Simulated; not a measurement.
# MgPd: the cost of one run

Computed with an electronic-structure code (DFT PBEsol, scalar-relativistic, plane waves, PAW, unless a step's input says otherwise).

2 further runs of the same task are left out: 2 set aside as unsound or not needed. Runs told in other sessions of the task aren't counted.

## 1. The system as given

It takes space group Pm-3m (No. 221, cubic). Conventional cell: a = 3.143 Å, b = 3.143 Å, c = 3.143 Å, α = 90.00°, β = 90.00°, γ = 90.00°. Around Mg (site symmetry m-3m) lie 8 Pd at 2.72 Å. Pd (site symmetry m-3m) has 8 Mg at 2.72 Å in its first shell of neighbours.

Coordinates:

```
CELL_PARAMETERS angstrom
3.14312 0.00000 0.00000
0.00000 3.14312 0.00000
0.00000 0.00000 3.14312
ATOMIC_POSITIONS crystal
Mg 0.00000 0.00000 0.00000
Pd 0.50000 0.50000 0.50000
```

It is the result of an earlier relaxation at this level (volume 15.53 Å³/atom; gap on the mesh: none (metal)).

## 2. Relaxing at 3 GPa

At a set pressure the run lowers the enthalpy E + PV, so the energy alone may rise along the way.

Contents of input.yaml:

```yaml
crystal:
  lattice:
    - [3.1431162322, 0.0, 0.0]
    - [0.0, 3.1431162322, 0.0]
    - [0.0, 0.0, 3.1431162322]
  atoms:
    - { symbol: Mg, position: [0.0, 0.0, 0.0] }
    - { symbol: Pd, position: [0.5, 0.5, 0.5] }
basis:
  ecutwfc: 420
kpoints:
  mp_grid: { grid: [14, 14, 14] }
hamiltonian:
  xc: pbesol
scf:
  occupations: { method: fermi_dirac, width: 0.15 }
output:
  forces: true
  stress: true
  eigenvalues: true
relax:
  adjacent_minimum: "off"
  f_tol: 0.001
  max_steps: 60
  cell: { stress_tol: 0.02, p_target: 3.0 }
```

On the command line:

```
dft run input.yaml --threads 1 --pin off --max-ram 3072MiB --backend cpu --events-out ev --progress --plain --runs-dir out
```

**Question.** How long does this run take on 1 thread of Arm Neoverse V1, shared host, and how much memory does it need?

About 20 s, with a peak of 0.35 GiB.
